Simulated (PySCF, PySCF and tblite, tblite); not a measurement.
# C7H6FNS: a path driven as rotation about a bond, and NMR exchange

Aim: the barrier and rate of rotation about a bond in C7H6FNS (`Nc1cc(F)ccc(=S)c1`), and what it does to NMR lines.

Programs: PySCF 2.14.0 with density-fitted response routines of our own, and tblite 0.8.0. All values are computed, except where a source is named. Atoms count from 0 throughout.

## (1) The molecule as given

16 atoms, charge 0, multiplicity 1; geometry from: force field or distance geometry start.

Bonds of the start (Å): C1–C2 1.35, C1–C9 1.34, C2–C3 1.35, C2–H12 1.08, C3–C5 1.33, C3–F4 1.37, C5–C6 1.34, C5–H13 1.08, C6–C7 1.53, C6–H14 1.09, C7–C9 1.52, C7–S8 1.65, C9–H15 1.09, N0–C1 1.41, N0–H10 1.01, N0–H11 1.01.

## (2) GFN2-xTB relaxation, start minimum

What the job is given:

```
{"job": {"xc": "GFN2-xTB", "basis": "xTB", "kind": "relax"}, "charge": 0, "multiplicity": 1}
N      2.601900    -0.061800    -0.242600
C      1.196700     0.011600    -0.142700
C      0.543500    -1.134200     0.140700
C     -0.760900    -1.455500     0.214000
F     -0.985900    -2.783800     0.473200
C     -1.878300    -0.742000     0.062200
C     -2.003600     0.573600    -0.144700
C     -0.839800     1.569900    -0.094900
S     -1.207900     3.143600     0.253000
C      0.624100     1.207600    -0.304500
H      3.011500    -0.833600     0.266400
H      3.062400     0.816600    -0.040700
H      1.168900    -2.005400     0.286000
H     -2.798800    -1.312000     0.105400
H     -3.013700     0.971500    -0.275200
H      1.272400     2.042800    -0.567100
```

The run is started by

```
OMP_NUM_THREADS=1 python ens_run.py task.json out
```

The driver reads the study from task.json and runs its stages one after another.

Log:

```text
step      E/eV     max force
  0    -785.34849    4.018
  1    -785.76235    2.595
  2    -785.89701    1.123
  3    -785.96376    0.780
  4    -786.03013    0.732
  5    -786.09583    0.564
  6    -786.11742    0.324
  7    -786.12655    0.214
  8    -786.13135    0.185
  9    -786.13686    0.168
 10    -786.14059    0.133
 11    -786.14427    0.159
 12    -786.14945    0.232
 13    -786.15658    0.228
 14    -786.16330    0.219
 15    -786.16766    0.137
 16    -786.17057    0.159
 17    -786.17373    0.157
 18    -786.17742    0.165
 19    -786.18035    0.119
 20    -786.18212    0.116
 21    -786.18330    0.110
 22    -786.18448    0.092
 23    -786.18574    0.095
 24    -786.18691    0.084
 25    -786.18786    0.072
 26    -786.18856    0.069
 27    -786.18900    0.042
 28    -786.18930    0.040
 29    -786.18965    0.054
 30    -786.19013    0.074
 31    -786.19069    0.061
 32    -786.19114    0.055
 33    -786.19143    0.041
 34    -786.19164    0.038
 35    -786.19186    0.038
 36    -786.19205    0.037
 37    -786.19219    0.034
 38    -786.19231    0.028
 39    -786.19244    0.032
 40    -786.19260    0.031
 41    -786.19276    0.032
 42    -786.19294    0.033
 43    -786.19318    0.035
 44    -786.19347    0.041
 45    -786.19373    0.030
 46    -786.19388    0.026
 47    -786.19397    0.024
 48    -786.19404    0.026
 49    -786.19413    0.027
 50    -786.19421    0.026
 51    -786.19428    0.025
 52    -786.19435    0.024
 53    -786.19442    0.025
 54    -786.19449    0.023
 55    -786.19455    0.019
 56    -786.19463    0.025
 57    -786.19473    0.029
 58    -786.19483    0.027
 59    -786.19493    0.025
 60    -786.19499    0.019
 61    -786.19504    0.018
 62    -786.19512    0.031
 63    -786.19526    0.043
 64    -786.19545    0.046
 65    -786.19563    0.037
 66    -786.19578    0.025
 67    -786.19590    0.023
 68    -786.19599    0.026
 69    -786.19605    0.020
 70    -786.19610    0.014
 71    -786.19613    0.014
 72    -786.19616    0.014
 73    -786.19619    0.020
 74    -786.19622    0.013
 75    -786.19624    0.009
 76    -786.19625    0.009
 77    -786.19626    0.009
 78    -786.19627    0.009
 79    -786.19628    0.007
 80    -786.19629    0.007
 81    -786.19630    0.008
 82    -786.19630    0.006
 83    -786.19631    0.006
 84    -786.19631    0.005
 85    -786.19632    0.004
 86    -786.19632    0.005
 87    -786.19632    0.004
 88    -786.19633    0.003
```

Relaxing gained 0.848 eV and moved the atoms by 0.21 Å on average (rms).

## (3) Relaxed scan, rotation

What the job is given:

```
{"job": {"xc": "GFN2-xTB", "basis": "xTB", "coordinate": [["t", [2, 1, 0, 10], 0.25], ["t", [2, 1, 0, 11], 0.25], ["t", [9, 1, 0, 10], 0.25], ["t", [9, 1, 0, 11], 0.25]], "kind": "drive"}, "charge": 0, "multiplicity": 1}
N      2.548465     0.000816    -0.099430
C      1.188062     0.015449    -0.034838
C      0.575614    -1.271198     0.122193
C     -0.741816    -1.560367     0.178917
F     -1.046018    -2.869208     0.333275
C     -1.889409    -0.721454     0.104034
C     -1.917564     0.619923    -0.042811
C     -0.836102     1.556569    -0.158947
S     -1.256245     3.166127    -0.306767
C      0.541819     1.223204    -0.154191
H      3.058896    -0.835217     0.119665
H      3.050683     0.870344    -0.109186
H      1.251463    -2.113590     0.202034
H     -2.828754    -1.253953     0.176353
H     -2.891622     1.092232    -0.078532
H      1.184930     2.089267    -0.263180
```

Log:

```text
point  coordinate     E/eV
  0     13.100     -786.16310
  1     27.600     -786.06729
  2     42.500     -785.94042
  3     57.700     -785.81517
  4     73.100     -785.72179
  5     88.600     -785.68413
  6    104.200     -785.70984
  7    119.600     -785.79577
  8    134.800     -785.91677
  9    149.800     -786.04630
 10    164.200     -786.16591
 11    178.700     -786.19403
```

The highest point is number 5, 11.0 kcal/mol above the first.

## (4) Nudged elastic band, leg 1

Changed since step 3:

```diff
@@ -1,2 +1,2 @@
-{"job": {"xc": "GFN2-xTB", "basis": "xTB", "coordinate": [["t", [2, 1, 0, 10], 0.25], ["t", [2, 1, 0, 11], 0.25], ["t", [9, 1, 0, 10], 0.25], ["t", [9, 1, 0, 11], 0.25]], "kind": "drive"}, "charge": 0, "multiplicity": 1}
+{"job": {"xc": "GFN2-xTB", "basis": "xTB", "kind": "neb"}, "charge": 0, "multiplicity": 1}
 N      2.548465     0.000816    -0.099430
```

Log:

```text
image   E - E0 / eV
  0       0.0000
  1       0.1676
  2       0.4354
  3       0.5114
  4       0.2970
  5       0.0665
  6      -0.0000
```

The highest point is number 3, 11.8 kcal/mol above the first.

## (5) Saddle search, leg 1

What the job is given:

```
{"job": {"xc": "GFN2-xTB", "basis": "xTB", "kind": "saddle"}, "charge": 0, "multiplicity": 1}
N      2.603459     0.188490    -0.075071
C      1.181229     0.094214    -0.035825
C      0.611221    -1.194689     0.216198
C     -0.700354    -1.522996     0.275058
F     -0.972876    -2.826182     0.509502
C     -1.865568    -0.720439     0.128858
C     -1.931073     0.611393    -0.091260
C     -0.877124     1.573187    -0.238314
S     -1.320873     3.167725    -0.403696
C      0.517903     1.264023    -0.243755
H      2.982740    -0.367863    -0.835139
H      3.013897    -0.157529     0.787191
H      1.312662    -2.008571     0.362578
H     -2.792076    -1.273104     0.218945
H     -2.919180     1.050453    -0.158297
H      1.156014     2.121888    -0.416972
```

Log:

```text
step      E/eV     max force
  0    -785.68492   0.0354
  1    -785.68449   0.0741
  2    -785.68454   0.0225
  3    -785.68456   0.0525
  4    -785.68456   0.0148
  5    -785.68460   0.0102
  6    -785.68461   0.0000
lowest wavenumbers (cm-1): -380.9 34.6 144.0 171.4 236.5 265.3
```

Point group Cs; 1 imaginary mode, 381i cm⁻¹, carried by H10, H11. Steps downhill from it reached both ends.

## (6) Saddle search, other pyramid

What the job is given:

```
{"job": {"xc": "GFN2-xTB", "basis": "xTB", "kind": "saddle"}, "charge": 0, "multiplicity": 1}
N      2.603830     0.188261    -0.073234
C      1.181081     0.095585    -0.034891
C      0.611181    -1.198921     0.187512
C     -0.699817    -1.525763     0.262568
F     -0.972269    -2.831448     0.481982
C     -1.864703    -0.717508     0.148334
C     -1.929840     0.614581    -0.069932
C     -0.877463     1.573485    -0.244814
S     -1.326968     3.154973    -0.497787
C      0.518824     1.270082    -0.217533
H      2.944367     0.819632     0.645787
H      2.918197     0.554096    -0.967059
H      1.313258    -2.016023     0.310688
H     -2.791411    -1.267031     0.253806
H     -2.917971     1.055038    -0.126458
H      1.157535     2.131443    -0.369715
```

Log:

```text
step      E/eV     max force
  0    -785.65313   0.7227
  1    -785.70855   0.0724
  2    -785.70878   0.0044
  3    -785.70878   0.0010
lowest wavenumbers (cm-1): -424.3 39.5 141.0 176.3 236.1 266.4
```

Point group Cs; 1 imaginary mode, 424i cm⁻¹, carried by H10, H11. Steps downhill from it reached both ends.

## (7) Shieldings, start: CAM-B3LYP/pcSseg-1

What the job is given:

```
{"job": {"kind": "nmr", "xc": "CAM-B3LYP", "basis": "pcSseg-1", "pop": false}, "charge": 0, "multiplicity": 1}
N      2.548465     0.000816    -0.099430
C      1.188062     0.015449    -0.034838
C      0.575614    -1.271198     0.122193
C     -0.741816    -1.560367     0.178917
F     -1.046018    -2.869208     0.333275
C     -1.889409    -0.721454     0.104034
C     -1.917564     0.619923    -0.042811
C     -0.836102     1.556569    -0.158947
S     -1.256245     3.166127    -0.306767
C      0.541819     1.223204    -0.154191
H      3.058896    -0.835217     0.119665
H      3.050683     0.870344    -0.109186
H      1.251463    -2.113590     0.202034
H     -2.828754    -1.253953     0.176353
H     -2.891622     1.092232    -0.078532
H      1.184930     2.089267    -0.263180
```

Log:

```text
coarse grid: 15096 points
cycle   1  E = -822.6265150538  dE =  2.191e+00  |g| = 6.866e-01  |ddm| = 4.226e+00
cycle   2  E = -822.5160090294  dE =  1.105e-01  |g| = 1.008e+00  |ddm| = 2.380e+00
cycle   3  E = -822.7621942503  dE = -2.462e-01  |g| = 1.138e-01  |ddm| = 1.502e+00
cycle   4  E = -822.7649393035  dE = -2.745e-03  |g| = 5.795e-02  |ddm| = 1.485e-01
cycle   5  E = -822.7658146349  dE = -8.753e-04  |g| = 1.576e-02  |ddm| = 1.083e-01
cycle   6  E = -822.7659014153  dE = -8.678e-05  |g| = 6.027e-03  |ddm| = 2.695e-02
cycle   7  E = -822.7659167707  dE = -1.536e-05  |g| = 2.261e-03  |ddm| = 1.420e-02
cycle   8  E = -822.7659200251  dE = -3.254e-06  |g| = 1.058e-03  |ddm| = 8.990e-03
final grid: 145032 points
cycle   9  E = -822.8484672824  dE = -3.316e-05  |g| = 5.774e-03  |ddm| = 3.132e-02
cycle  10  E = -822.8484638295  dE =  3.453e-06  |g| = 7.434e-03  |ddm| = 1.234e-02
cycle  11  E = -822.8484741069  dE = -1.028e-05  |g| = 6.420e-04  |ddm| = 7.301e-03
cycle  12  E = -822.8484742029  dE = -9.595e-08  |g| = 2.260e-04  |ddm| = 9.641e-04
cycle  13  E = -822.8484742193  dE = -1.642e-08  |g| = 1.002e-04  |ddm| = 5.380e-04
cycle  14  E = -822.8484742231  dE = -3.837e-09  |g| = 3.196e-05  |ddm| = 1.870e-04
cycle  15  E = -822.8484742240  dE = -8.729e-10  |g| = 9.448e-06  |ddm| = 1.579e-04
converged SCF energy = -822.8484742240

GIAO shielding tensors (ppm)
atom      isotropic    diamagn.    paramagn.     s11        s22        s33       span
  0 N      179.648     315.554    -135.906    142.793    152.607    243.543    100.749
  1 C       31.616     254.509    -222.894    -63.012     12.532    145.327    208.339
  2 C       65.393     257.871    -192.478    -16.159     80.126    132.211    148.369
  3 C        2.366     252.331    -249.965   -102.823     35.161     74.760    177.583
  4 F      262.345     482.634    -220.289    194.297    296.239    296.498    102.201
  5 C       59.819     257.032    -197.213    -33.879     69.878    143.458    177.337
  6 C       20.243     252.340    -232.097    -79.686     16.677    123.738    203.424
  7 C      -40.338     253.391    -293.729   -186.393    -79.921    145.300    331.693
  8 S     -263.739    1056.211   -1319.950  -1026.092   -133.226    368.101   1394.193
  9 C       50.000     251.982    -201.982    -34.536     74.759    109.776    144.313
 10 H       28.447      31.431      -2.984     22.439     27.299     35.602     13.163
 11 H       28.108      31.440      -3.333     22.097     26.313     35.913     13.815
 12 H       25.884      31.310      -5.426     22.837     24.071     30.743      7.905
 13 H       25.615      28.444      -2.829     22.773     24.828     29.243      6.470
 14 H       23.910      30.002      -6.092     20.533     20.735     30.462      9.929
 15 H       24.113      32.629      -8.516     20.194     21.835     30.310     10.116
```

Wall time 59 s (1 thread of Arm Neoverse V1, shared host); peak memory 1.1 GiB.

In short: HOMO -6.92 eV, LUMO -1.46 eV; dipole 5.81 D.

## (8) Shieldings: CAM-B3LYP/pcSseg-1

What the job is given:

```
{"job": {"kind": "nmr", "xc": "CAM-B3LYP", "basis": "pcSseg-1", "pop": false}, "charge": 0, "multiplicity": 1}
N      2.602571     0.116858    -0.061436
C      1.172909     0.131398    -0.040650
C      0.622805    -1.165446     0.181786
C     -0.684325    -1.509454     0.259615
F     -0.942180    -2.816393     0.478975
C     -1.859785    -0.715616     0.147967
C     -1.943058     0.615834    -0.069895
C     -0.903685     1.587290    -0.246677
S     -1.366832     3.166247    -0.499108
C      0.495889     1.300124    -0.222093
H      2.978806     0.726020     0.658686
H      2.952718     0.461112    -0.950308
H      1.354302    -1.953093     0.299608
H     -2.780308    -1.275304     0.255034
H     -2.936347     1.044773    -0.124417
H      1.104350     2.186131    -0.377832
```

Log:

```text
coarse grid: 15096 points
cycle   1  E = -822.6060771643  dE =  2.116e+00  |g| = 7.167e-01  |ddm| = 4.200e+00
cycle   2  E = -822.4734392371  dE =  1.326e-01  |g| = 1.071e+00  |ddm| = 2.389e+00
cycle   3  E = -822.7466721012  dE = -2.732e-01  |g| = 1.135e-01  |ddm| = 1.517e+00
cycle   4  E = -822.7493257415  dE = -2.654e-03  |g| = 6.080e-02  |ddm| = 1.815e-01
cycle   5  E = -822.7503352354  dE = -1.009e-03  |g| = 1.494e-02  |ddm| = 1.179e-01
cycle   6  E = -822.7504135891  dE = -7.835e-05  |g| = 6.637e-03  |ddm| = 2.787e-02
cycle   7  E = -822.7504315819  dE = -1.799e-05  |g| = 2.619e-03  |ddm| = 1.446e-02
cycle   8  E = -822.7504359732  dE = -4.391e-06  |g| = 1.183e-03  |ddm| = 1.014e-02
final grid: 145032 points
cycle   9  E = -822.8335505257  dE = -3.416e-05  |g| = 5.722e-03  |ddm| = 3.714e-02
cycle  10  E = -822.8335472031  dE =  3.323e-06  |g| = 7.391e-03  |ddm| = 1.341e-02
cycle  11  E = -822.8335570652  dE = -9.862e-06  |g| = 6.666e-04  |ddm| = 7.442e-03
cycle  12  E = -822.8335571644  dE = -9.921e-08  |g| = 2.409e-04  |ddm| = 9.879e-04
cycle  13  E = -822.8335571821  dE = -1.771e-08  |g| = 9.896e-05  |ddm| = 4.954e-04
cycle  14  E = -822.8335571859  dE = -3.816e-09  |g| = 3.130e-05  |ddm| = 1.927e-04
cycle  15  E = -822.8335571867  dE = -7.908e-10  |g| = 1.514e-05  |ddm| = 1.285e-04
converged SCF energy = -822.8335571867

GIAO shielding tensors (ppm)
atom      isotropic    diamagn.    paramagn.     s11        s22        s33       span
  0 N      204.696     316.176    -111.481    180.462    181.886    251.739     71.277
  1 C       29.744     257.275    -227.532    -86.294     41.544    133.981    220.275
  2 C       47.046     251.508    -204.462    -39.846     59.515    121.469    161.315
  3 C        3.760     254.597    -250.837    -99.694     34.613     76.361    176.055
  4 F      262.968     482.480    -219.512    199.183    289.382    300.339    101.155
  5 C       53.628     256.520    -202.892    -44.321     61.395    143.809    188.130
  6 C       20.716     252.142    -231.426    -81.878     18.761    125.265    207.143
  7 C      -45.906     255.726    -301.632   -195.293    -85.555    143.130    338.423
  8 S     -382.422    1056.200   -1438.622  -1348.976   -190.144    391.854   1740.829
  9 C       21.529     248.676    -227.147    -73.651     41.473     96.764    170.415
 10 H       29.309      30.431      -1.122     24.162     26.295     37.470     13.308
 11 H       29.309      30.431      -1.121     24.162     26.295     37.470     13.309
 12 H       24.583      29.643      -5.060     21.889     22.172     29.688      7.799
 13 H       25.326      28.524      -3.198     22.592     24.195     29.190      6.598
 14 H       23.659      30.060      -6.401     20.526     20.753     29.698      9.172
 15 H       23.451      32.239      -8.788     19.793     19.898     30.661     10.867
```

Wall time 59 s (1 thread of Arm Neoverse V1, shared host); peak memory 1 GiB.

This run: HOMO -7.40 eV, LUMO -1.65 eV; dipole 2.72 D.

## (9) Single-point energy, saddle of leg 1: CAM-B3LYP/pcSseg-1

What the job is given:

```
{"job": {"kind": "sp", "xc": "CAM-B3LYP", "basis": "pcSseg-1", "pop": false}, "charge": 0, "multiplicity": 1}
N      2.603830     0.188261    -0.073234
C      1.181081     0.095585    -0.034891
C      0.611181    -1.198921     0.187512
C     -0.699817    -1.525763     0.262568
F     -0.972269    -2.831448     0.481982
C     -1.864703    -0.717508     0.148334
C     -1.929840     0.614581    -0.069932
C     -0.877463     1.573485    -0.244814
S     -1.326968     3.154973    -0.497787
C      0.518824     1.270082    -0.217533
H      2.984282    -0.396145    -0.811686
H      3.010452    -0.130609     0.801160
H      1.313258    -2.016023     0.310688
H     -2.791411    -1.267031     0.253806
H     -2.917971     1.055038    -0.126458
H      1.157535     2.131443    -0.369715
```

Log:

```text
coarse grid: 15096 points
cycle   1  E = -822.5997231538  dE =  2.122e+00  |g| = 7.264e-01  |ddm| = 4.213e+00
cycle   2  E = -822.4531091556  dE =  1.466e-01  |g| = 1.099e+00  |ddm| = 2.491e+00
cycle   3  E = -822.7458178332  dE = -2.927e-01  |g| = 1.151e-01  |ddm| = 1.593e+00
cycle   4  E = -822.7485845200  dE = -2.767e-03  |g| = 6.217e-02  |ddm| = 1.901e-01
cycle   5  E = -822.7496419955  dE = -1.057e-03  |g| = 1.512e-02  |ddm| = 1.249e-01
cycle   6  E = -822.7497257034  dE = -8.371e-05  |g| = 6.479e-03  |ddm| = 2.951e-02
cycle   7  E = -822.7497435013  dE = -1.780e-05  |g| = 2.691e-03  |ddm| = 1.507e-02
cycle   8  E = -822.7497480730  dE = -4.572e-06  |g| = 1.162e-03  |ddm| = 1.030e-02
final grid: 145032 points
cycle   9  E = -822.8329037029  dE = -3.419e-05  |g| = 5.609e-03  |ddm| = 3.725e-02
cycle  10  E = -822.8329005570  dE =  3.146e-06  |g| = 7.231e-03  |ddm| = 1.375e-02
cycle  11  E = -822.8329100673  dE = -9.510e-06  |g| = 6.686e-04  |ddm| = 7.527e-03
cycle  12  E = -822.8329101666  dE = -9.931e-08  |g| = 2.471e-04  |ddm| = 1.050e-03
cycle  13  E = -822.8329101851  dE = -1.844e-08  |g| = 9.835e-05  |ddm| = 4.924e-04
cycle  14  E = -822.8329101890  dE = -3.945e-09  |g| = 3.213e-05  |ddm| = 2.000e-04
cycle  15  E = -822.8329101899  dE = -8.754e-10  |g| = 1.294e-05  |ddm| = 1.396e-04
converged SCF energy = -822.8329101899
```

It took 24 s on 1 thread of Arm Neoverse V1, shared host; peak memory 0.85 GiB.

This run: HOMO -7.40 eV, LUMO -1.68 eV; dipole 4.76 D.

## (10) The path in numbers

What the job is given:

```
{"job": {"smiles": "Nc1cc(F)ccc(=S)c1", "charge": 0, "mult": 1, "motion": "rotation", "what": "aryl amine", "atoms": [1, 0], "drives": [{"terms": [["t", [2, 1, 0, 10], 0.25], ["t", [2, 1, 0, 11], 0.25], ["t", [9, 1, 0, 10], 0.25], ["t", [9, 1, 0, 11], 0.25]], "by": 180, "n": 12}], "flip": [1, 0], "study": "path", "level": {"kind": "nmr", "xc": "CAM-B3LYP", "basis": "pcSseg-1"}, "fields": [300, 500, 700], "first": 5, "seed": 364, "kind": "path"}, "charge": 0, "multiplicity": 1}
N      2.548465     0.000816    -0.099430
C      1.188062     0.015449    -0.034838
C      0.575614    -1.271198     0.122193
C     -0.741816    -1.560367     0.178917
F     -1.046018    -2.869208     0.333275
C     -1.889409    -0.721454     0.104034
C     -1.917564     0.619923    -0.042811
C     -0.836102     1.556569    -0.158947
S     -1.256245     3.166127    -0.306767
C      0.541819     1.223204    -0.154191
H      3.058896    -0.835217     0.119665
H      3.050683     0.870344    -0.109186
H      1.251463    -2.113590     0.202034
H     -2.828754    -1.253953     0.176353
H     -2.891622     1.092232    -0.078532
H      1.184930     2.089267    -0.263180
```

Log:

```text
stationary points (kcal/mol above the start)
  n  kind          group   xTB      DFT    lowest mode
  0  minimum      C1       0.00     0.00      41.5
  1  saddle       Cs      11.80     9.77    -380.9
  2  saddle       Cs      11.24     9.35    -424.3
  3  minimum      C1      -0.00     0.00      41.5

GFN2-xTB energies: T/K, barrier G, reaction G (kcal/mol), k forward, k back (1/s)
 150.00    11.09     0.00   0.000263   0.000265
 200.00    11.15     0.00       3.61       3.63
 250.00    11.23     0.00   1.11e+03   1.11e+03
 298.15    11.34     0.00   4.47e+04   4.49e+04
 350.00    11.47     0.00   7.65e+05    7.7e+05
 400.00    11.62     0.00   5.88e+06   5.92e+06
 500.00    11.97     0.01   1.01e+08   1.02e+08

CAM-B3LYP/pcSseg-1 + D3(BJ) energies: T/K, barrier G, reaction G (kcal/mol), k forward, k back (1/s)
 150.00     9.20     0.00      0.165      0.166
 200.00     9.26     0.00        463        466
 250.00     9.34     0.00   5.45e+04   5.48e+04
 298.15     9.45     0.00   1.18e+06   1.19e+06
 350.00     9.58     0.00   1.25e+07   1.26e+07
 400.00     9.73     0.00    6.8e+07   6.84e+07
 500.00    10.08     0.01   7.22e+08   7.27e+08
```

Barriers by level (kcal/mol; entropies in cal/(mol K)). Zero-point and thermal terms come from xTB in every row. ΔG‡ leaves symmetry out; the rate counts one path and all 2 saddles; effective ΔG‡, where given, is the barrier that would give that rate by Eyring's equation alone:

```
                      level    ΔE‡  with zero-point    ΔH‡   ΔS‡  ΔG‡ (298 K)  ΔE of reaction  k at 298 K (1/s)  effective ΔG‡
                   GFN2-xTB  11.24            11.05  10.61  -2.5        11.34            0.00           4.5e+04          11.11
CAM-B3LYP/pcSseg-1 + D3(BJ)   9.35             9.16   8.72  -2.5         9.45            0.00           1.2e+06           9.17
```

Sites that the driver pairs across this motion, and where their lines would merge (no couplings; faster rotations or exchange between molecules can average them sooner):

```
nucleus  sites: shielding (ppm)  proton frequency (MHz)  spread (Hz)  coalescence (K)  lines at 298 K
$^{1}$H  H10: 28.45; H11: 28.11                     300          102              194               1
$^{1}$H  H10: 28.45; H11: 28.11                     500          170              198               1
$^{1}$H  H10: 28.45; H11: 28.11                     700          238              201               1
```

[end of part 1 of 2]
